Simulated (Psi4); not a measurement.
# Si3NH9 (SMILES [SiH3]N([SiH3])[SiH3]): MP2/cc-pVTZ (density fitting with def2-universal-jkfit, density fitting for correlation, sweep point 3), part 2 of 2

Psi4 1.11.

### 3 The triplet at the same level

h9nsi3.in

```
memory 1600 mb

molecule m {
  0 3
  Si    -0.98161824     2.72258512    -1.54173306
  N     -0.00130391    -0.00017008     0.00066140
  Si     1.48317045     0.21176271     2.91694345
  Si    -0.50189236    -2.93457460    -1.37471906
  H     -2.16961346     1.92614115    -3.96220766
  H     -2.85868320     4.14930945    -0.01358713
  H      1.18268510     4.42859207    -2.08888436
  H      0.03811578    -1.14834877     4.90593689
  H      4.07825574    -0.86139386     2.82865545
  H      1.63038011     2.94013039     3.57951923
  H     -3.23857484    -3.42707502    -1.77689058
  H      0.53972468    -4.86625264     0.38257505
  H      0.79933525    -3.14070592    -3.85630741
  units bohr
  symmetry c1
}

set globals {
  basis cc-pVTZ
  reference uhf
  puream true
  scf_type df
  num_frozen_docc 16
  df_basis_scf def2-universal-jkfit
  maxiter 100
}

energy("mp2")
```

On the command line:

```bash
$ psi4 -n 1 h9nsi3.in h9nsi3.out
```

h9nsi3.out:

```text
Psi4 1.11 release

   => Loading Basis Set <=

    Name: CC-PVTZ
    Role: ORBITAL
    Keyword: BASIS

         ---------------------------------------------------------
                                   SCF
                              UHF Reference
                        1 Threads,   1525 MiB Core
         ---------------------------------------------------------

  ==> Geometry <==

    Molecular point group: c1
    Full point group: C1

    Geometry (in Bohr), charge = 0, multiplicity = 3:

       Center              X                  Y                   Z               Mass
    ------------   -----------------  -----------------  -----------------  -----------------
         SI          -0.981373976657     2.722662930114    -1.541936862136    27.976926534650
         N           -0.001059646657    -0.000092269886     0.000457597864    14.003074004430
         SI           1.483414713343     0.211840520114     2.916739647864    27.976926534650
         SI          -0.501648096657    -2.934496789886    -1.374922862136    27.976926534650
         H           -2.169369196657     1.926218960114    -3.962411462136     1.007825032230
         H           -2.858438936657     4.149387260114    -0.013790932136     1.007825032230
         H            1.182929363343     4.428669880114    -2.089088162136     1.007825032230
         H            0.038360043343    -1.148270959886     4.905733087864     1.007825032230
         H            4.078500003343    -0.861316049886     2.828451647864     1.007825032230
         H            1.630624373343     2.940208200114     3.579315427864     1.007825032230
         H           -3.238330576657    -3.426997209886    -1.777094382136     1.007825032230
         H            0.539968943343    -4.866174829886     0.382371247864     1.007825032230
         H            0.799579513343    -3.140628109886    -3.856511212136     1.007825032230

  Running in c1 symmetry.

  Rotational constants: A =      0.10378  B =      0.10377  C =      0.05485 [cm^-1]
  Rotational constants: A =   3111.11123  B =   3110.82941  C =   1644.24848 [MHz]
  Nuclear repulsion =  292.486262596805659

  Charge       = 0
  Multiplicity = 3
  Electrons    = 58
  Nalpha       = 30
  Nbeta        = 28

  ==> Algorithm <==

  SCF Algorithm Type is DF.
  DIIS enabled.
  MOM disabled.
  Fractional occupation disabled.
  Guess Type is SAD.
  Energy threshold   = 1.00e-08
  Density threshold  = 1.00e-08
  Integral threshold = 1.00e-12

  ==> Primary Basis <==

  Basis Set: CC-PVTZ
    Blend: CC-PVTZ
    Number of shells: 100
    Number of basis functions: 258
    Number of Cartesian functions: 287
    Spherical Harmonics?: true
    Max angular momentum: 3

   => Loading Basis Set <=

    Name: DEF2-UNIVERSAL-JKFIT
    Role: JKFIT
    Keyword: DF_BASIS_SCF

  ==> Integral Setup <==

  DFHelper Memory: AOs need 0.311 GiB; user supplied 1.118 GiB.
  SCF_SUBTYPE=INCORE selected. In-core MEM_DF algorithm will be used.
  Using in-core AOs.

  ==> MemDFJK: Density-Fitted J/K Matrices <==

    J tasked:                   Yes
    K tasked:                   Yes
    wK tasked:                   No
    Memory [MiB]:              1144
    Algorithm:                 Core
    Schwarz Cutoff:           1E-12
    Mask sparsity (%):       4.8945
    Fitting Condition:        1E-10

   => Auxiliary Basis Set <=

  Basis Set: DEF2-UNIVERSAL-JKFIT
    Blend: DEF2-UNIVERSAL-JKFIT
    Number of shells: 193
    Number of basis functions: 623
    Number of Cartesian functions: 738
    Spherical Harmonics?: true
    Max angular momentum: 4

  Minimum eigenvalue in the overlap matrix is 1.6201072358E-03.
  Reciprocal condition number of the overlap matrix is 2.4416240044E-04.
    Using symmetric orthogonalization.

  ==> Pre-Iterations <==

  SCF Guess: Superposition of Atomic Densities via on-the-fly atomic UHF (no occupation information).

   -------------------------
    Irrep   Nso     Nmo
   -------------------------
     A        258     258
   -------------------------
    Total     258     258
   -------------------------

  ==> Iterations <==

                           Total Energy        Delta E     RMS |[F,P]|

   @DF-UHF iter SAD:  -925.97962240740242   -9.25980e+02   0.00000e+00
   @DF-UHF iter   1:  -926.19058116957933   -2.10959e-01   1.74393e-03 ADIIS/DIIS
   @DF-UHF iter   2:  -926.29592369057593   -1.05343e-01   1.39261e-03 ADIIS/DIIS
   @DF-UHF iter   3:  -926.36187733971690   -6.59536e-02   3.10024e-04 ADIIS/DIIS
   @DF-UHF iter   4:  -926.37848883080926   -1.66115e-02   1.52840e-04 ADIIS/DIIS
   @DF-UHF iter   5:  -926.38324017554169   -4.75134e-03   6.00729e-05 DIIS
   @DF-UHF iter   6:  -926.38410044021214   -8.60265e-04   2.63518e-05 DIIS
   @DF-UHF iter   7:  -926.38426702811444   -1.66588e-04   1.07268e-05 DIIS
   @DF-UHF iter   8:  -926.38430133223130   -3.43041e-05   3.48603e-06 DIIS
   @DF-UHF iter   9:  -926.38430530645564   -3.97422e-06   1.45701e-06 DIIS
   @DF-UHF iter  10:  -926.38430627312175   -9.66666e-07   6.53363e-07 DIIS
   @DF-UHF iter  11:  -926.38430649113764   -2.18016e-07   2.92789e-07 DIIS
   @DF-UHF iter  12:  -926.38430654151716   -5.03795e-08   1.03656e-07 DIIS
   @DF-UHF iter  13:  -926.38430654621163   -4.69447e-09   2.11771e-08 DIIS
   @DF-UHF iter  14:  -926.38430654633680   -1.25169e-10   6.14124e-09 DIIS
  Energy and wave function converged.

  ==> Post-Iterations <==

   @Spin Contamination Metric:   1.320006864E-02
   @S^2 Expected:                2.000000000E+00
   @S^2 Observed:                2.013200069E+00
   @S   Expected:                1.000000000E+00
   @S   Observed:                1.000000000E+00

    Orbital Energies [Eh]
    ---------------------

    Alpha Occupied:

       1A    -68.808738     2A    -68.808732     3A    -68.808731
       4A    -15.671155     5A     -6.156743     6A     -6.156734
       7A     -6.156730     8A     -4.265059     9A     -4.265000
      10A     -4.264996    11A     -4.262439    12A     -4.262434
      13A     -4.262409    14A     -4.262291    15A     -4.262277
      16A     -4.262273    17A     -1.291966    18A     -0.802436
      19A     -0.802422    20A     -0.703605    21A     -0.681740
      22A     -0.613824    23A     -0.613813    24A     -0.500302
      25A     -0.500286    26A     -0.499946    27A     -0.499926
      28A     -0.476339    29A     -0.473555    30A     -0.102925

    Alpha Virtual:

      31A      0.124075    32A      0.124082    33A      0.138686
      34A      0.144385    35A      0.144411    36A      0.153391
      37A      0.155467    38A      0.155485    39A      0.171452
      40A      0.210450    41A      0.210462    42A      0.279389
      43A      0.281099    44A      0.281120    45A      0.295193
      46A      0.295205    47A      0.320556    48A      0.332165
      49A      0.332179    50A      0.345875    51A      0.366117
      52A      0.369364    53A      0.369374    54A      0.373365
      55A      0.380484    56A      0.380494    57A      0.445098
      58A      0.461506    59A      0.461523    60A      0.477933
      61A      0.477953    62A      0.493776    63A      0.505006
      64A      0.551589    65A      0.551619    66A      0.577311
      67A      0.577323    68A      0.607546    69A      0.711088
      70A      0.711115    71A      0.713628    72A      0.713684
      73A      0.720015    74A      0.738238    75A      0.776253
      76A      0.816361    77A      0.816384    78A      0.838760
      79A      0.857196    80A      0.857242    81A      0.893121
      82A      0.905593    83A      0.927195    84A      0.927220
      85A      0.933379    86A      0.933423    87A      1.021413
      88A      1.036192    89A      1.036212    90A      1.041824
      91A      1.041839    92A      1.053713    93A      1.069190
      94A      1.159292    95A      1.159330    96A      1.165386
      97A      1.170948    98A      1.215113    99A      1.215153
     100A      1.215633   101A      1.215653   102A      1.239035
     103A      1.248622   104A      1.248881   105A      1.248900
     106A      1.298018   107A      1.298464   108A      1.298519
     109A      1.324395   110A      1.333545   111A      1.333604
     112A      1.385950   113A      1.398480   114A      1.398510
     115A      1.440773   116A      1.440812   117A      1.450380
     118A      1.475977   119A      1.475995   120A      1.476574
     121A      1.545527   122A      1.549368   123A      1.549442
     124A      1.549597   125A      1.549627   126A      1.652074
     127A      1.656163   128A      1.666357   129A      1.666367
     130A      1.676190   131A      1.676243   132A      1.705058
     133A      1.724018   134A      1.724033   135A      1.763614
     136A      1.791618   137A      1.791653   138A      1.802017
     139A      1.802031   140A      1.832260   141A      1.845513
     142A      1.903285   143A      1.918951   144A      1.918983
     145A      2.036524   146A      2.036546   147A      2.231282
     148A      2.262677   149A      2.262708   150A      2.658288
     151A      2.663424   152A      2.663611   153A      2.663672
     154A      2.750122   155A      2.750149   156A      2.861589
     157A      2.861634   158A      2.867958   159A      3.137506
     160A      3.137534   161A      3.156344   162A      3.156483
     163A      3.174695   164A      3.288391   165A      3.316070
     166A      3.347228   167A      3.347288   168A      3.415877
     169A      3.450129   170A      3.450169   171A      3.467105
     172A      3.488607   173A      3.495674   174A      3.495676
     175A      3.520840   176A      3.520854   177A      3.529332
     178A      3.632265   179A      3.632288   180A      3.635255
     181A      3.660222   182A      3.660265   183A      3.688722
     184A      3.696585   185A      3.696627   186A      3.715165
     187A      3.853232   188A      3.853247   189A      3.853492
     190A      3.853596   191A      3.858704   192A      3.881924
     193A      3.901958   194A      3.902145   195A      3.924144
     196A      3.929973   197A      3.930045   198A      3.953377
     199A      3.953426   200A      3.957346   201A      3.963890
     202A      4.001145   203A      4.018091   204A      4.029542
     205A      4.029604   206A      4.032170   207A      4.032281
     208A      4.159969   209A      4.161995   210A      4.162039
     211A      4.183359   212A      4.213691   213A      4.213722
     214A      4.219626   215A      4.239645   216A      4.239769
     217A      4.268525   218A      4.268556   219A      4.295887
     220A      4.298609   221A      4.298654   222A      4.333901
     223A      4.333979   224A      4.372845   225A      4.400206
     226A      4.459934   227A      4.459962   228A      4.503906
     229A      4.523452   230A      4.523551   231A      4.561841
     232A      4.561916   233A      4.579063   234A      4.591036
     235A      4.591331   236A      4.591429   237A      4.607479
     238A      4.625693   239A      4.625716   240A      4.738970
     241A      4.815876   242A      4.815889   243A      4.827505
     244A      4.955910   245A      4.955938   246A      4.960651
     247A      4.965598   248A      4.987405   249A      4.987442
     250A      5.320279   251A      5.320294   252A      5.398168
     253A      5.690575   254A      5.690646   255A      6.140067
     256A      6.140250   257A      6.400088   258A      8.478955

    Beta Occupied:

       1A    -68.808544     2A    -68.808538     3A    -68.808537
       4A    -15.633602     5A     -6.156570     6A     -6.156564
       7A     -6.156560     8A     -4.262860     9A     -4.262822
      10A     -4.262818    11A     -4.262738    12A     -4.262733
      13A     -4.262729    14A     -4.262156    15A     -4.262151
      16A     -4.262142    17A     -1.158597    18A     -0.781331
      19A     -0.781317    20A     -0.675676    21A     -0.585797
      22A     -0.585783    23A     -0.516657    24A     -0.494191
      25A     -0.494176    26A     -0.486806    27A     -0.486784
      28A     -0.472813

    Beta Virtual:

      29A     -0.047865    30A      0.107253    31A      0.147224
      32A      0.154343    33A      0.154364    34A      0.160296
      35A      0.160312    36A      0.162876    37A      0.170037
      38A      0.170049    39A      0.217898    40A      0.217908
      41A      0.226279    42A      0.286317    43A      0.286336
      44A      0.288003    45A      0.302359    46A      0.302369
      47A      0.325513    48A      0.344915    49A      0.344934
      50A      0.372557    51A      0.389245    52A      0.389256
      53A      0.396395    54A      0.397834    55A      0.401211
      56A      0.401220    57A      0.454419    58A      0.467613
      59A      0.467630    60A      0.485186    61A      0.485207
      62A      0.514564    63A      0.534965    64A      0.558376
      65A      0.558408    66A      0.584512    67A      0.584521
      68A      0.618895    69A      0.719819    70A      0.719843
      71A      0.723666    72A      0.723721    73A      0.735830
      74A      0.757247    75A      0.810701    76A      0.827246
      77A      0.827268    78A      0.860675    79A      0.860727
      80A      0.861371    81A      0.910533    82A      0.921033
      83A      0.939228    84A      0.939271    85A      0.941955
      86A      0.941984    87A      1.046281    88A      1.046300
      89A      1.054911    90A      1.054926    91A      1.061453
      92A      1.067773    93A      1.083749    94A      1.165415
      95A      1.165453    96A      1.174772    97A      1.178548
      98A      1.221302    99A      1.221340   100A      1.221692
     101A      1.221713   102A      1.244175   103A      1.255077
     104A      1.255096   105A      1.260798   106A      1.299860
     107A      1.305852   108A      1.305907   109A      1.329167
     110A      1.340250   111A      1.340311   112A      1.389835
     113A      1.403051   114A      1.403081   115A      1.453580
     116A      1.453618   117A      1.456404   118A      1.480002
     119A      1.480023   120A      1.481986   121A      1.549060
     122A      1.554983   123A      1.554995   124A      1.557222
     125A      1.557279   126A      1.656170   127A      1.661303
     128A      1.669978   129A      1.669988   130A      1.680269
     131A      1.680321   132A      1.723683   133A      1.726933
     134A      1.726948   135A      1.767869   136A      1.796759
     137A      1.796793   138A      1.809053   139A      1.809067
     140A      1.849332   141A      1.852543   142A      1.910708
     143A      1.923129   144A      1.923163   145A      2.070825
     146A      2.070849   147A      2.273529   148A      2.274382
     149A      2.274415   150A      2.660251   151A      2.667081
     152A      2.667140   153A      2.667783   154A      2.752192
     155A      2.752218   156A      2.864493   157A      2.864537
     158A      2.870901   159A      3.142574   160A      3.142603
     161A      3.159212   162A      3.159351   163A      3.176674
     164A      3.308881   165A      3.320357   166A      3.350548
     167A      3.350609   168A      3.429674   169A      3.451791
     170A      3.451832   171A      3.489737   172A      3.492294
     173A      3.498506   174A      3.498508   175A      3.522078
     176A      3.522092   177A      3.558359   178A      3.635786
     179A      3.635809   180A      3.638856   181A      3.662795
     182A      3.662838   183A      3.698601   184A      3.698643
     185A      3.705130   186A      3.716768   187A      3.855074
     188A      3.855195   189A      3.856507   190A      3.856543
     191A      3.863445   192A      3.882235   193A      3.905460
     194A      3.905645   195A      3.926693   196A      3.932006
     197A      3.932079   198A      3.958303   199A      3.958352
     200A      3.960521   201A      3.965888   202A      4.002814
     203A      4.027381   204A      4.030839   205A      4.030903
     206A      4.036988   207A      4.037098   208A      4.162240
     209A      4.167154   210A      4.167202   211A      4.184872
     212A      4.222135   213A      4.223846   214A      4.223875
     215A      4.242468   216A      4.242587   217A      4.285626
     218A      4.285653   219A      4.302745   220A      4.306800
     221A      4.306837   222A      4.340663   223A      4.340744
     224A      4.375746   225A      4.408699   226A      4.465444
     227A      4.465468   228A      4.515404   229A      4.526254
     230A      4.526354   231A      4.563453   232A      4.563533
     233A      4.581483   234A      4.593574   235A      4.594732
     236A      4.594816   237A      4.636342   238A      4.647797
     239A      4.647822   240A      4.754762   241A      4.832480
     242A      4.832492   243A      4.841762   244A      4.959164
     245A      4.959192   246A      4.963200   247A      4.967335
     248A      4.987505   249A      4.987543   250A      5.384650
     251A      5.384663   252A      5.440468   253A      5.707083
     254A      5.707154   255A      6.142669   256A      6.142853
     257A      6.409945   258A      8.521088

    Final Occupation by Irrep:
              A
    DOCC [    28 ]
    SOCC [     2 ]
    NA   [    30 ]
    NB   [    28 ]

  @DF-UHF Final Energy:  -926.38430654633680

   => Energetics <=

    Nuclear Repulsion Energy =            292.4862625968056591
    One-Electron Energy =               -1863.8293243224238722
    Two-Electron Energy =                 644.9587551792812974
    Total Energy =                       -926.3843065463368021

  UHF NO Occupations:
  HONO-2 :   28  A 1.9972839
  HONO-1 :   29  A 1.0000000
  HONO-0 :   30  A 1.0000000
  LUNO+0 :   31  A 0.0027161
  LUNO+1 :   32  A 0.0010786
  LUNO+2 :   33  A 0.0007328
  LUNO+3 :   34  A 0.0007324

Computation Completed

Properties will be evaluated at   0.000000,   0.000000,   0.000000 [a0]

Properties computed using the SCF density matrix

 Multipole Moments:

 ------------------------------------------------------------------------------------
     Multipole            Electronic (a.u.)      Nuclear  (a.u.)        Total (a.u.)
 ------------------------------------------------------------------------------------

 L = 1.  Multiply by 2.5417464519 to convert [e a0] to [Debye]
 Dipole X            :         -0.0020166            0.0019030           -0.0001137
 Dipole Y            :         -0.0005963            0.0005445           -0.0000518
 Dipole Z            :          0.0014056           -0.0015026           -0.0000971
 Magnitude           :                                                    0.0001582

 ------------------------------------------------------------------------------------

	total time  =          9 seconds =       0.15 minutes

  //>>>>>>>>>>>>>>>>>>>>>>>>>>>>>>>>>>>//
  //               DFMP2               //
  //<<<<<<<<<<<<<<<<<<<<<<<<<<<<<<<<<<<//

   => Loading Basis Set <=

    Name: (CC-PVTZ AUX)
    Role: RIFIT
    Keyword: DF_BASIS_MP2

	 --------------------------------------------------------
	                          DF-MP2
	      2nd-Order Density-Fitted Moller-Plesset Theory
	              UMP2 Wavefunction,   1 Threads

	 --------------------------------------------------------

	 --------------------------------------------------------
	                 NBF =   258, NAUX =   717
	 --------------------------------------------------------
	   CLASS    FOCC     OCC    AOCC    AVIR     VIR    FVIR
	   ALPHA      16      30      14     228     228       0
	    BETA      16      28      12     230     230       0
	 --------------------------------------------------------

	-----------------------------------------------------------
	 ==================> DF-MP2 Energies <====================
	-----------------------------------------------------------
	 Reference Energy          =    -926.3843065463368021 [Eh]
	 Singles Energy            =      -0.0000000000000000 [Eh]
	 Same-Spin Energy          =      -0.1126571002440685 [Eh]
	 Opposite-Spin Energy      =      -0.4717124846506403 [Eh]
	 Correlation Energy        =      -0.5843695848947088 [Eh]
	 Total Energy              =    -926.9686761312315184 [Eh]
	-----------------------------------------------------------
	 ================> DF-SCS-MP2 Energies <==================
	-----------------------------------------------------------
	 SCS Same-Spin Scale       =       0.3333333333333333 [-]
	 SCS Opposite-Spin Scale   =       1.2000000000000000 [-]
	 SCS Same-Spin Energy      =      -0.0375523667480228 [Eh]
	 SCS Opposite-Spin Energy  =      -0.5660549815807684 [Eh]
	 SCS Correlation Energy    =      -0.6036073483287913 [Eh]
	 SCS Total Energy          =    -926.9879138946655530 [Eh]
	-----------------------------------------------------------

	total time  =          2 seconds =       0.03 minutes

    Psi4 run time: 0:00:10.76
```

Wall time 12 s (1 thread of AMD EPYC 9R45 (Zen 5), shared host); peak memory 0.68 GiB.

### 4 Results

What follows sums up all 2 parts.

Level: MP2/cc-pVTZ (density fitting with def2-universal-jkfit, density fitting for correlation, sweep point 3), 16 core orbitals frozen.

| quantity | value |
| --- | --- |
| singlet: total energy | -927.20953 Eh |
| singlet: HOMO energy (Hartree–Fock orbitals) | -10.81 eV |
| singlet: LUMO energy (Hartree–Fock orbitals) | 3.01 eV |
| singlet: HOMO–LUMO gap (Hartree–Fock orbitals) | 13.82 eV |
| singlet: correlation energy (16 core orbitals frozen) | -594.7 mEh |
| triplet: total energy | -926.96868 Eh |
| triplet: HOMO energy (Hartree–Fock orbitals) (highest over α and β) | -2.80 eV |
| triplet: LUMO energy (Hartree–Fock orbitals) (lowest over α and β) | -1.30 eV |
| triplet: correlation energy (16 core orbitals frozen) | -584.4 mEh |
| triplet: ⟨S²⟩ of the reference determinant | 2.013 |
| vertical energy of the triplet above the singlet | 6.554 eV |

In words: At this shape the triplet lies 6.55 eV (151 kcal/mol) above the singlet.
